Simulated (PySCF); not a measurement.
# CH4As (SMILES C[AsH]) at UHF/STO-3G

Aim: the vertical ionisation energy of CH4As at UHF/STO-3G, from 2 runs. 

Program for the calculation: PySCF 2.14.0.

4 further runs of the same task are left out: 4 set aside as unsound or not needed.

### 1 The system as given

CH4As: 6 atoms, total charge 0, spin state doublet. SMILES: `C[AsH]`. The coordinates come from a PBE0-D4/def2-TZVP relaxation.

Bond lengths: C1–As2 1.967 Å, C1–H3 1.091 Å, C1–H4 1.090 Å, C1–H5 1.091 Å, As2–H6 1.530 Å. Angles: C1–As2–H6 94.2°, As2–C1–H3 110.3°, As2–C1–H4 109.1°, As2–C1–H5 110.4°, H3–C1–H4 109.2°, H3–C1–H5 108.6°, H4–C1–H5 109.2°.

### 2 A single-point energy at UHF/STO-3G

Input file calc.py:

```python
from pyscf import gto

system = gto.M(
    atom='''
C      0.022300    -0.363400    -0.429300
As     0.319400     0.121300     1.453800
H     -1.034100    -0.264500    -0.684500
H      0.333200    -1.396000    -0.584800
H      0.601600     0.288500    -1.085200
H     -0.200200     1.550100     1.283800
''',
    spin=1,
    basis='sto-3g',
    max_memory=1860,
    charge=0,
    verbose=3,
)

hf = system.UHF()
hf.conv_tol = 1e-10
hf.kernel()
if not hf.converged:
    hf = hf.newton().run(hf.mo_coeff, hf.mo_occ)

e_final = hf.e_tot
print('Final energy', e_final)
```

Run with:

```bash
$ OMP_NUM_THREADS=1 python calc.py
```

What it wrote:

```text
converged SCF energy = -2248.99977304987  <S^2> = 0.75863034  2S+1 = 2.0086118
Final energy -2248.9997730498676
```

Wall time 0.7 s (1 thread of Arm Neoverse V2, shared host); peak memory 0.12 GiB.

### 3 The singlet cation

Input file calc.py:

```python
from pyscf import gto

mol = gto.Mole()
mol.atom = '''
C    0.022300  -0.363400  -0.429300
As   0.319400   0.121300   1.453800
H   -1.034100  -0.264500  -0.684500
H    0.333200  -1.396000  -0.584800
H    0.601600   0.288500  -1.085200
H   -0.200200   1.550100   1.283800
'''
mol.verbose = 3
mol.charge = 1
mol.basis = 'sto-3g'
mol.spin = 0
mol.max_memory = 1860
mol.build()

mf = mol.RHF()
mf.conv_tol = 1e-10
mf.kernel()
if not mf.converged:
    mf = mf.newton().run(mf.mo_coeff, mf.mo_occ)

e_final = mf.e_tot
print('E(%s) = %.9f' % ('HF', e_final))
```

Run with:

```bash
$ OMP_NUM_THREADS=1 python calc.py
```

What it wrote:

```text
converged SCF energy = -2248.76841544006
E(HF) = -2248.768415440
```

It took 0.64 s on 1 thread of Arm Neoverse V2, shared host; peak memory 0.12 GiB.

### 4 Summary of results

Level: UHF/STO-3G.

```
                                          quantity           value
                       doublet CH4As: total energy  -2248.99977 Eh
                      doublet CH4As: dipole moment          0.79 D
 doublet CH4As: HOMO energy (highest over α and β)        -6.88 eV
  doublet CH4As: LUMO energy (lowest over α and β)         5.49 eV
                               doublet CH4As: ⟨S²⟩           0.759
                      singlet cation: total energy  -2248.76842 Eh
                       singlet cation: HOMO energy       -16.44 eV
                       singlet cation: LUMO energy        -5.68 eV
                     singlet cation: HOMO–LUMO gap        10.76 eV
vertical ionisation energy (to the singlet cation)        6.296 eV
```

**Reading.** Removing an electron at fixed nuclei costs 6.30 eV (145 kcal/mol). Only the singlet of the ionised species was computed; a triplet could lie lower. In a minimal basis such a difference can be off by several eV, whatever the method. Mulliken charges (doublet CH4As) run from -0.32 on C1 to +0.27 on As2; they depend strongly on the basis. Mulliken charges (singlet cation) run from -0.33 on C1 to +0.92 on As2; they depend strongly on the basis.
